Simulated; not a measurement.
A first try at a single point in a Gaussian basis of CH6AsGeN, SMILES N=[CH][GeH2][AsH2], using the Python package of the program (0.2.0).

Script `run_energy.py`:
```python
"""Single point of CH6AsGeN."""

from pathlib import Path

import dft as az

BASIS_SET = "cc-pVDZ"
XC = "pbe0"
VDW = "d4"


def main() -> None:
    ch6asgen = (
        az.Crystal.molecule()
        .atom("N", [-1.3337, 1.4689, 0.0482])
        .atom("C", [-1.146, 0.3673, 0.6775])
        .atom("Ge", [-0.1134, -1.0549, -0.1074])
        .atom("As", [2.1264, -0.2943, -0.5054])
        .atom("H", [-0.938, 1.6211, -0.8908])
        .atom("H", [-1.5756, 0.2314, 1.6637])
        .atom("H", [-0.0806, -2.2616, 0.8647])
        .atom("H", [-0.7614, -1.485, -1.4481])
        .atom("H", [1.6235, 1.0134, -1.1992])
        .atom("H", [4.93918, 0.88458, 2.0147])
    )

    job = (
        ch6asgen.calculation()
        .basis(gaussian=BASIS_SET)
        .functional(XC, dispersion=VDW)
        .orbitals()
    )
    done = job.run(threads=1, runs_dir="runs")
    rep = done.report

    print("reference energy %16.6f eV" % rep["reference_energy_ev"])
    print("total energy     %16.6f eV" % rep["free_energy_ev"])
    print("occupied orbitals outside the frozen core (up, down):", rep["n_occupied"], " frozen:", rep["n_frozen"], " virtual:", rep["n_virtual"])

    lines = Path(rep["orbitals_path"]).read_text().splitlines()
    field_of = lambda key: [line.split("=")[1].strip() for line in lines if line.startswith(key)]
    orbitals = [(27.211386 * float(e), s, float(n)) for e, s, n in zip(field_of("Ene="), field_of("Spin="), field_of("Occup="))]
    homo = max(e for e, _, n in orbitals if n > 0.5)
    lumo = min(e for e, _, n in orbitals if n < 0.5)
    print(f"HOMO {homo:.3f} eV, LUMO {lumo:.3f} eV, gap {lumo - homo:.3f} eV")


if __name__ == "__main__":
    main()
```

```console
$ python run_energy.py
reference energy   -119959.186337 eV
total energy       -119959.379381 eV
occupied orbitals outside the frozen core (up, down): [42, 42]  frozen: 0  virtual: [70, 70]
HOMO -6.094 eV, LUMO -4.875 eV, gap 1.219 eV
```

The script ran to its end, but the result can't be trusted. Why?

The fault: one atom is pulled far from the rest. The change:

```diff
--- before
+++ after
@@ -23,3 +23,3 @@
         .atom("H", [1.6235, 1.0134, -1.1992])
-        .atom("H", [4.93918, 0.88458, 2.0147])
+        .atom("H", [2.1988, 0.3938, 0.8969])
     )
```

After the fix:

Running `python run_energy.py` prints:
```text
reference energy   -119964.257591 eV
total energy       -119964.460964 eV
occupied orbitals outside the frozen core (up, down): [42, 42]  frozen: 0  virtual: [70, 70]
HOMO -6.714 eV, LUMO -1.003 eV, gap 5.711 eV
```

What to keep in mind:
- Total energies depend on the basis set; only differences at equal settings carry meaning.
- The geometry is a force-field or estimated start, not a minimum of this method, and the basis set is short of its limit.
- Total less reference energy is the dispersion correction.
- Levels such as HOMO and LUMO are orbital energies: with these approximate functionals they aren't the ionisation energy and electron affinity, and their gap isn't the fundamental gap.
- Run time: 7 s on 1 thread of Arm Neoverse V1 (shared host), peak memory 0.35 GiB.
